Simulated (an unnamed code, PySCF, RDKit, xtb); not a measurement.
# Which structure has the formula CH4FOSi?, part 2 of 2

Given the formula CH4FOSi (odd number of electrons) and nothing else, which arrangement of the atoms is the most stable in the gas at 298.15 K, and what are its properties?

xtb, the unnamed code and PySCF; isolated molecules.

## 11. c331 at CCSD(T)/def2-SVP

input.yaml reads:

```yaml
crystal:
  periodic: [false, false, false]
  atoms:
    - symbol: C
      position_ang: [-0.486399, 1.316480, 0.123555]
    - symbol: F
      position_ang: [2.200272, 1.233292, -0.550902]
    - symbol: O
      position_ang: [1.211562, -0.979484, 0.609459]
    - symbol: Si
      position_ang: [0.907773, 0.257830, -0.434684]
    - symbol: H
      position_ang: [-0.431656, 2.400678, 0.132617]
    - symbol: H
      position_ang: [1.267127, -0.786561, 1.548370]
    - symbol: H
      position_ang: [-1.443594, 0.902283, 0.426673]
    - symbol: H
      position_ang: [0.705455, -0.383348, -1.744537]
basis:
  gaussian:
    orbitals: def2-SVP
magnetization:
  spin_polarized: true
  initial_magnetization: 1
correlation:
  method: ccsd_t
  frozen_orbitals: {F: 1, O: 1, C: 1, H: 0, Si: 5}
scf:
  omitted_lower_state_checks: [cluster_reference]
```

Started as:

```console
$ dft run input.yaml --threads 2 --pin off --max-ram 4350MiB --events-out events.jsonl --progress --plain --runs-dir runs
```

Log (excerpt; [...] marks lines left out):

```text
Warning: RAYON_NUM_THREADS=2 ignored (pool sized by the plan → 2); use --threads N
Functional definition: HF
  name "HF"
[...]
777 factors; integrals over basis functions are off by at most 1.1e-3 eV
[...]
mean field -13694.01391912 eV, -503.2457293916 hartree, gradient 2.2e-6 eV, S^2 0.759174; 0 other end points of the search recorded, 0 dependent functions left out
8 core orbitals not correlated: weight in the atoms' cores, before any rotation towards them, 1.000 or more for the frozen orbitals, at most 0.000 for the correlated occupied ones
reference -13694.01391912 eV, -503.2457293916 hartree; 13, 12 occupied and 59, 60 virtual orbitals, 777 factors
second order -15.74245637 eV of doubles, -0.00000000 eV of singles
cycle   1  -16.20815560 eV  change   -4.7e-1 eV  update   8.6e-2
[...]
cycle  10  -16.66901309 eV  change    1.2e-5 eV  update   2.3e-5
perturbative correction -0.31853255 eV, -0.0117058552 hartree
Total energy: -13711.00146476 eV, -503.8700101793 hartree
Checks for a lower state left out: cluster_reference
```

It took 28 s on 2 threads of AMD EPYC (Zen 3), shared host; peak memory 0.48 GiB.

## 12. The ranking

Energies in kcal/mol from c592b; G adds the thermal terms to the CCSD(T)/def2-SVP + MP2/def2-TZVPP - MP2/def2-SVP energy. The columns left of the relaxed level are at the tight-binding geometries.

| label | SMILES | spin | GFN2-xTB | HF/STO-3G | r2SCAN-D4/def2-SVP | B3LYP-D3(BJ)/6-311G** | HF/def2-SVP | MP2/def2-SVP | CCSD(T)/def2-SVP + MP2/def2-TZVPP - MP2/def2-SVP | G | share at equilibrium | T1 |
| --- | --- | --- | --- | --- | --- | --- | --- | --- | --- | --- | --- | --- |
| c592b | C[Si](O)F | doublet | 0.0 | 0.0 | 0.0 | 0.0 | 0.0 | 0.0 | 0.0 | 0.0 | 100.0 % | 0.013 |
| c409 | [CH2][Si@H](O)F | doublet | 7.0 | 6.4 | 7.7 | 8.9 | -0.4 | 9.5 | 7.8 | 5.0 | < 0.1 % | 0.011 |
| c331 | [CH2][Si@H](O)F | doublet | 6.9 | 6.2 | 7.5 | 8.6 | -0.1 | 9.6 | 7.6 | 5.2 | < 0.1 % | 0.012 |

Lowest found: c592b, `C[Si](O)F`, a doublet of point group C1. Bond lengths: C1–Si4 1.874 Å, F2–Si4 1.636 Å, O3–Si4 1.659 Å, C1–H5 1.091 Å, C1–H6 1.092 Å, C1–H7 1.095 Å, O3–H8 0.960 Å. Angles: C1–Si4–F2 108.0°, C1–Si4–O3 105.9°, F2–Si4–O3 108.9°, Si4–C1–H5 111.0°, Si4–C1–H6 110.6°, Si4–C1–H7 108.6°, Si4–O3–H8 119.2°, H5–C1–H6 108.9°, H5–C1–H7 108.8°, H6–C1–H7 108.8°.

```xyz
8

C     0.0899    0.8288    0.3844
F    -1.5386   -0.7389   -1.3401
O     1.0808   -1.2901   -1.1972
Si   -0.0463   -0.0742   -1.2523
H    -0.6656    1.6125    0.4631
H     1.0788    1.2777    0.4939
H    -0.0619    0.1089    1.1948
H     1.1277   -1.9193   -1.9210
```

## 13. Density, orbitals and dipole (PBE0/def2-TZVPD)

input.yaml reads:

```yaml
crystal:
  periodic: [false, false, false]
  atoms:
    - symbol: C
      position_ang: [0.089905, 0.828799, 0.384401]
    - symbol: F
      position_ang: [-1.538614, -0.738885, -1.340139]
    - symbol: O
      position_ang: [1.080829, -1.290083, -1.197215]
    - symbol: Si
      position_ang: [-0.046294, -0.074169, -1.252279]
    - symbol: H
      position_ang: [-0.665596, 1.612469, 0.463059]
    - symbol: H
      position_ang: [1.078795, 1.277659, 0.493949]
    - symbol: H
      position_ang: [-0.061862, 0.108850, 1.194831]
    - symbol: H
      position_ang: [1.127691, -1.919343, -1.921038]
basis:
  gaussian: {orbitals: def2-TZVPD}
total_charge: 0
magnetization: {spin_polarized: true, initial_magnetization: 1}
hamiltonian: {xc: pbe0}
output: {forces: true, orbitals: {seedname: orbitals}}
```

Started as:

```console
$ dft run input.yaml --threads 2 --pin off --max-ram 4350MiB --events-out events.jsonl --progress --plain --runs-dir runs
```

Log (excerpt; [...] marks lines left out):

```text
Warning: RAYON_NUM_THREADS=2 ignored (pool sized by the plan → 2); use --threads N
Functional definition: PBE0
  name "PBE0"
[...]
1055 factors; their error is unknown
[...]
mean field -13739.32459109 eV, -504.9108658737 hartree, gradient 6.9e-5 eV, S^2 0.751812; 0 other end points of the search recorded, 0 dependent functions left out
[...]
reference -13739.32463539 eV, -504.9108675019 hartree; 21, 20 occupied and 175, 176 virtual orbitals, 1055 factors
Total energy: -13739.32463539 eV, -504.9108675019 hartree
Atom 0 at     0.089905     0.828799     0.384401 Å, force    -0.015588    -0.068363    -0.178185 eV/Å
Atom 1 at    -1.538614    -0.738885    -1.340139 Å, force     0.693725     0.311087     0.009877 eV/Å
Atom 2 at     1.080829    -1.290083    -1.197215 Å, force    -0.304760     0.314643    -0.051526 eV/Å
Atom 3 at    -0.046294    -0.074169    -1.252279 Å, force    -0.341262    -0.604292     0.271573 eV/Å
Atom 4 at    -0.665596     1.612469     0.463059 Å, force     0.010113    -0.011659    -0.027350 eV/Å
Atom 5 at     1.078795     1.277659     0.493949 Å, force    -0.006917    -0.005757    -0.018879 eV/Å
Atom 6 at    -0.061862     0.108850     1.194831 Å, force     0.000634    -0.010202    -0.029817 eV/Å
Atom 7 at     1.127691    -1.919343    -1.921038 Å, force    -0.035944     0.074543     0.024307 eV/Å
Dipole moment:     0.206222     0.071666    -0.021096 e Å
```

It took 18 s on 2 threads of AMD EPYC (Zen 3), shared host; peak memory 0.51 GiB.

## 14. Frequencies after a tight-binding relaxation (GFN2-xTB)

start.xyz reads:

```xyz
8
c592b
C      0.089905     0.828799     0.384401
F     -1.538614    -0.738885    -1.340139
O      1.080829    -1.290083    -1.197215
Si    -0.046294    -0.074169    -1.252279
H     -0.665596     1.612469     0.463059
H      1.078795     1.277659     0.493949
H     -0.061862     0.108850     1.194831
H      1.127691    -1.919343    -1.921038
```

Started as:

```console
$ xtb start.xyz --gfn 2 --ohess tight --uhf 1
```

Log (excerpt; [...] marks lines left out):

```text
* xtb version 6.7.1
[...]
          :  # basis functions                  26          :
[...]
          :  # electrons                        25          :
[...]
          :  Hamiltonian                  GFN2-xTB          :
[...]
          :  net charge                          0          :
          :  unpaired electrons                  1          :
[...]
   *** convergence criteria satisfied after 12 iterations ***
[...]
   *** GEOMETRY OPTIMIZATION CONVERGED AFTER 26 ITERATIONS ***
[...]
   *** convergence criteria satisfied after 3 iterations ***
[...]
         ::                     SUMMARY                     ::
         :::::::::::::::::::::::::::::::::::::::::::::::::::::
         :: total energy             -14.744582273983 Eh    ::
         :: gradient norm              0.000140171153 Eh/a0 ::
         :: HOMO-LUMO gap              4.068811914757 eV    ::
         ::.................................................::
         :: SCC energy               -14.849081760375 Eh    ::
         :: -> isotropic ES            0.046235103068 Eh    ::
         :: -> anisotropic ES          0.000298197174 Eh    ::
         :: -> anisotropic XC          0.001094637634 Eh    ::
         :: -> dispersion             -0.003551564269 Eh    ::
         :: repulsion energy           0.104499486391 Eh    ::
         :: add. restraining           0.000000000000 Eh    ::
         :: total charge               0.000000000000 e     ::
         :::::::::::::::::::::::::::::::::::::::::::::::::::::
[...]
        13        1.0000           -0.3021342              -8.2215 (HOMO)
        14                         -0.1526081              -4.1527 (LUMO)
[...]
     #   Z          covCN         q      C6AA      α(0)
     1   6 C        3.650    -0.180    24.393     7.095
     2   9 F        0.704    -0.297    12.299     4.141
     3   8 O        1.575    -0.466    22.230     6.362
     4  14 Si       2.353     0.524   175.726    28.761
     5   1 H        0.925     0.037     2.492     2.469
     6   1 H        0.925     0.034     2.532     2.489
     7   1 H        0.925     0.039     2.469     2.457
     8   1 H        0.809     0.310     0.691     1.305
[...]
          | TOTAL ENERGY              -14.744582273984 Eh   |
          | TOTAL ENTHALPY            -14.685566537575 Eh   |
          | TOTAL FREE ENERGY         -14.721981091338 Eh   |
          | GRADIENT NORM               0.000140166944 Eh/α |
[...]
```

## 15. Electronic excitations (TD-CAM-B3LYP/def2-SVPD)

run.py reads:

```python
from pyscf import gto, dft, tdscf

molecule = gto.Mole()
molecule.atom = '''
C        0.089905       0.828799       0.384401
F       -1.538614      -0.738885      -1.340139
O        1.080829      -1.290083      -1.197215
Si      -0.046294      -0.074169      -1.252279
H       -0.665596       1.612469       0.463059
H        1.078795       1.277659       0.493949
H       -0.061862       0.108850       1.194831
H        1.127691      -1.919343      -1.921038
'''
molecule.max_memory = 3100
molecule.verbose = 3
molecule.basis = 'def2-svpd'
molecule.spin = 1
molecule.charge = 0
molecule.build()

mf = dft.UKS(molecule)
mf.xc = 'cam-b3lyp'
mf = mf.density_fit(auxbasis='def2-universal-jkfit')
mf.max_cycle = 100
mf.grids.level = 2
mf.kernel()
if not mf.converged:
    mf = mf.newton().run(mf.mo_coeff, mf.mo_occ)

energy = mf.e_tot
print('E = %.10f Eh' % energy)

td = tdscf.TDA(mf)
td.nstates = 5
td.kernel()
td.analyze()
roots = td.e * 27.211386
osc = td.oscillator_strength()
print('state   eV      nm      f')
for i, (w, f) in enumerate(zip(roots, osc), 1):
    print('%3d %9.4f %8.1f %9.5f' % (i, w, 1239.842 / w, f))
```

Started as:

```console
$ OMP_NUM_THREADS=2 python run.py
```

Log:

```text
WARN: HOMO -0.169385069999913 >= LUMO -0.169385069999912

converged SCF energy = -504.839472298424  <S^2> = 0.75173086  2S+1 = 2.0017301
E = -504.8394722984 Eh
Excitation energies (eV)
[5.18340793 5.57477582 5.8834876  5.97169839 6.17178564]

** Excitation energies and oscillator strengths **
state   eV      nm      f
  1    5.1834    239.2   0.06391
  2    5.5748    222.4   0.07061
  3    5.8835    210.7   0.00817
  4    5.9717    207.6   0.02752
  5    6.1718    200.9   0.08009
```

The roots found:

```
excited state  energy (eV)  strength
            1        5.183    0.0639
            2        5.575    0.0706
            3        5.883    0.0082
            4        5.972    0.0275
            5        6.172    0.0801
```

## 16. The cation at the same geometry (PBE0/def2-TZVPD)

Changes to input.yaml since step 13:

```diff
@@ -20,6 +20,6 @@
 basis:
-  gaussian: {orbitals: def2-TZVPD}
-total_charge: 0
-magnetization: {spin_polarized: true, initial_magnetization: 1}
-hamiltonian: {xc: pbe0}
-output: {forces: true, orbitals: {seedname: orbitals}}
+  gaussian:
+    orbitals: def2-TZVPD
+total_charge: 1
+hamiltonian:
+  xc: {name: PBE0}
```

Started as:

```console
$ dft run input.yaml --threads 2 --pin off --max-ram 4350MiB --events-out events.jsonl --progress --plain --runs-dir runs
```

Log:

```text
Warning: RAYON_NUM_THREADS=2 ignored (pool sized by the plan → 2); use --threads N
[... 2 set-up lines as earlier in the session ...]
  parameter a = 0.25
  parameter kappa = 0.804
  parameter beta = 0.06672455060314922
  exchange = (1 - a)*pbe_x(kappa = kappa, mu = beta*pi^2/3) + a*exact_x
  correlation = pbe_c(beta = beta)
1055 factors; their error is unknown
mean field evaluation 1: about -13711.4053 eV, gradient 1.1e2 eV
mean field evaluation 2: about -13660.4591 eV, gradient 1.9e2 eV
mean field evaluation 4: about -13730.4221 eV, gradient 1.5e1 eV
mean field evaluation 8: about -13730.8622 eV, gradient 9.1e-2 eV
mean field evaluation 16: about -13730.8694 eV, gradient 7.6e-5 eV
mean field -13730.86943824 eV, -504.6001447377 hartree, gradient 7.6e-5 eV, S^2 0.000000; 0 other end points of the search recorded, 0 dependent functions left out
reference -13730.86947755 eV, -504.6001461822 hartree; 20, 20 occupied and 176, 176 virtual orbitals, 1055 factors
Total energy: -13730.86947755 eV, -504.6001461822 hartree
```

It took 11 s on 2 threads of AMD EPYC (Zen 3), shared host; peak memory 0.45 GiB.

Difference from the parent: 8.46 eV. Only this spin of the product was run; a higher spin can lie lower.

## 17. The anion at the same geometry (PBE0/def2-TZVPD)

input.yaml reads:

```yaml
basis:
  gaussian:
    orbitals: def2-TZVPD
crystal:
  periodic: [false, false, false]
  atoms:
    - {symbol: C, position_ang: [0.089905, 0.828799, 0.384401]}
    - {symbol: F, position_ang: [-1.538614, -0.738885, -1.340139]}
    - {symbol: O, position_ang: [1.080829, -1.290083, -1.197215]}
    - {symbol: Si, position_ang: [-0.046294, -0.074169, -1.252279]}
    - {symbol: H, position_ang: [-0.665596, 1.612469, 0.463059]}
    - {symbol: H, position_ang: [1.078795, 1.277659, 0.493949]}
    - {symbol: H, position_ang: [-0.061862, 0.108850, 1.194831]}
    - {symbol: H, position_ang: [1.127691, -1.919343, -1.921038]}
hamiltonian:
  xc: {name: PBE0}
total_charge: -1
scf:
  lower_state_search: off
```

Started as:

```console
$ dft run input.yaml --threads 2 --pin off --max-ram 4350MiB --events-out events.jsonl --progress --plain --runs-dir runs
```

Log (excerpt; [...] marks lines left out):

```text
Warning: RAYON_NUM_THREADS=2 ignored (pool sized by the plan → 2); use --threads N
[... 2 set-up lines as earlier in the session ...]
[...]
1055 factors; their error is unknown
[...]
mean field -13739.90702316 eV, -504.9322698578 hartree, gradient 6.8e-6 eV, S^2 0.000000; 0 other end points of the search recorded, 0 dependent functions left out
reference -13739.90705598 eV, -504.9322710637 hartree; 21, 21 occupied and 175, 175 virtual orbitals, 1055 factors
Total energy: -13739.90705598 eV, -504.9322710637 hartree
Checks for a lower state left out: stability, starts, cluster_reference, orbital_swaps, neighbouring_geometries, increment
```

Wall time 9.9 s (2 threads of AMD EPYC (Zen 3), shared host); peak memory 0.45 GiB.

Parent less the species with the added electron: 0.58 eV.

## 18. The quartet at the same geometry (PBE0/def2-TZVPD)

Changes to input.yaml since step 17:

```diff
@@ -1,4 +1 @@
-basis:
-  gaussian:
-    orbitals: def2-TZVPD
 crystal:
@@ -14,6 +11,9 @@
     - {symbol: H, position_ang: [1.127691, -1.919343, -1.921038]}
+basis:
+  gaussian:
+    orbitals: def2-TZVPD
+magnetization:
+  spin_polarized: true
+  initial_magnetization: 3
 hamiltonian:
   xc: {name: PBE0}
-total_charge: -1
-scf:
-  lower_state_search: off
```

Started as:

```console
$ dft run input.yaml --threads 2 --pin off --max-ram 4350MiB --events-out events.jsonl --progress --plain --runs-dir runs
```

Log (excerpt; [...] marks lines left out):

```text
Warning: RAYON_NUM_THREADS=2 ignored (pool sized by the plan → 2); use --threads N
[... 7 set-up lines as earlier in the session ...]
1055 factors; their error is unknown
mean field evaluation 1: about -13723.1939 eV, gradient 4.2e1 eV
mean field evaluation 2: about -13716.8895 eV, gradient 5.4e1 eV
mean field evaluation 4: about -13730.7983 eV, gradient 1.1e1 eV
mean field evaluation 8: about -13731.3121 eV, gradient 4.1e-1 eV
mean field evaluation 16: about -13731.3459 eV, gradient 3.5e-2 eV
mean field evaluation 32: about -13731.3460 eV, gradient 7.7e-5 eV
mean field -13731.34596734 eV, -504.6176568590 hartree, gradient 2.1e-5 eV, S^2 3.754498; 6 other end points of the search recorded, 0 dependent functions left out
reference -13731.34601310 eV, -504.6176585409 hartree; 22, 19 occupied and 174, 177 virtual orbitals, 1055 factors
Total energy: -13731.34601310 eV, -504.6176585409 hartree
```

It took 53 s on 2 threads of AMD EPYC (Zen 3), shared host; peak memory 0.53 GiB.

It lies 7.98 eV above the doublet.

## 19. Stability of the SCF solution (PBE0/def2-SVP)

calc.py reads:

```python
from pyscf import gto, dft

molecule = gto.M(
    atom=[
    ('C', (0.089905, 0.828799, 0.384401)),
    ('F', (-1.538614, -0.738885, -1.340139)),
    ('O', (1.080829, -1.290083, -1.197215)),
    ('Si', (-0.046294, -0.074169, -1.252279)),
    ('H', (-0.665596, 1.612469, 0.463059)),
    ('H', (1.078795, 1.277659, 0.493949)),
    ('H', (-0.061862, 0.108850, 1.194831)),
    ('H', (1.127691, -1.919343, -1.921038)),
],
    verbose=3,
    spin=1,
    basis='def2-svp',
    max_memory=3100,
)

calc0 = dft.UKS(molecule, xc='pbe0')
calc0 = calc0.density_fit(auxbasis='def2-universal-jkfit')
calc0.grids.level = 3
calc0.max_cycle = 100
calc0.kernel()
if not calc0.converged:
    calc0 = calc0.newton().run(calc0.mo_coeff, calc0.mo_occ)

etot = calc0.e_tot
print('Final energy', etot)
mo_i, mo_e, stable_i, stable_e = calc0.stability(internal=True, external=True, return_status=True)
print('stable: internal', stable_i, 'external', stable_e)
```

Started as:

```console
$ OMP_NUM_THREADS=2 python calc.py
```

Log:

```text
WARN: HOMO -0.177933170022474 >= LUMO -0.177933170022475

converged SCF energy = -504.531041751446  <S^2> = 0.75147301  2S+1 = 2.0014725
Final energy -504.5310417514458
<class 'pyscf.df.df_jk.DFUKS'> wavefunction is stable in the internal stability analysis
<class 'pyscf.df.df_jk.DFUKS'> wavefunction is stable in the real -> complex stability analysis
<class 'pyscf.df.df_jk.DFUKS'> wavefunction has an UHF/UKS -> GHF/GKS instability
stable: internal True external False
```

The stability test raises a flag; for an open shell a flag towards a general spinor solution can be the free rotation of the spin.

## 20. What came out

This closing draws on all 2 parts.

```
                                                        quantity                                                                    value
                                          lowest structure found                                                   C[Si](O)F, doublet, C1
                                                   next finalist                       [CH2][Si@H](O)F, doublet, 5.0 kcal/mol higher in G
                       share at equilibrium, among the finalists                                                                  100.0 %
                                                          funnel  41 starts, 35 minima at GFN2-xTB, 9 screening runs, 4 relaxed, 3 ranked
harmonic wavenumbers, lowest and highest (B3LYP-D3(BJ)/6-311G**)                                                        122 and 3890 cm⁻¹
                             rotational constants, same geometry                                                0.2248, 0.207, 0.121 cm⁻¹
                                 dipole moment (PBE0/def2-TZVPD)                                                                   1.05 D
            HOMO energy (highest over α and β) (PBE0/def2-TZVPD)                                                                 -6.13 eV
             LUMO energy (lowest over α and β) (PBE0/def2-TZVPD)                                                                 -2.21 eV
                      lowest excitation (TD-CAM-B3LYP/def2-SVPD)                                                      5.18 eV (f = 0.064)
                    strongest of the states computed, same level                                                      6.17 eV (f = 0.080)
              vertical ionisation energy (to the singlet cation)                                                                  8.46 eV
                                      vertical electron affinity                                                                  0.58 eV
                                   vertical quartet less doublet                                                                 +7.98 eV
```

**Reading.** The search ends on `C[Si](O)F`. The margin of 5.0 kcal/mol over the next finalist is beyond the usual error of the last level; it says nothing of structures that weren't ranked. HF/STO-3G, r2SCAN-D4/def2-SVP, B3LYP-D3(BJ)/6-311G** and MP2/def2-SVP already put its bonding pattern lowest among the structures in one piece; GFN2-xTB favours the doublet CO[SiH]F (c362a, not a finalist); HF/def2-SVP favours the doublet [CH2][Si@H](O)F. One minimum inside the window was never screened. The stability test raises a flag; for an open shell a flag towards a general spinor solution can be the free rotation of the spin. The search is not exhaustive (a finite list of starts, one conformer a finalist), so a lower isomer can't be ruled out. Patterns outside the rules of the enumeration were met only by chance.
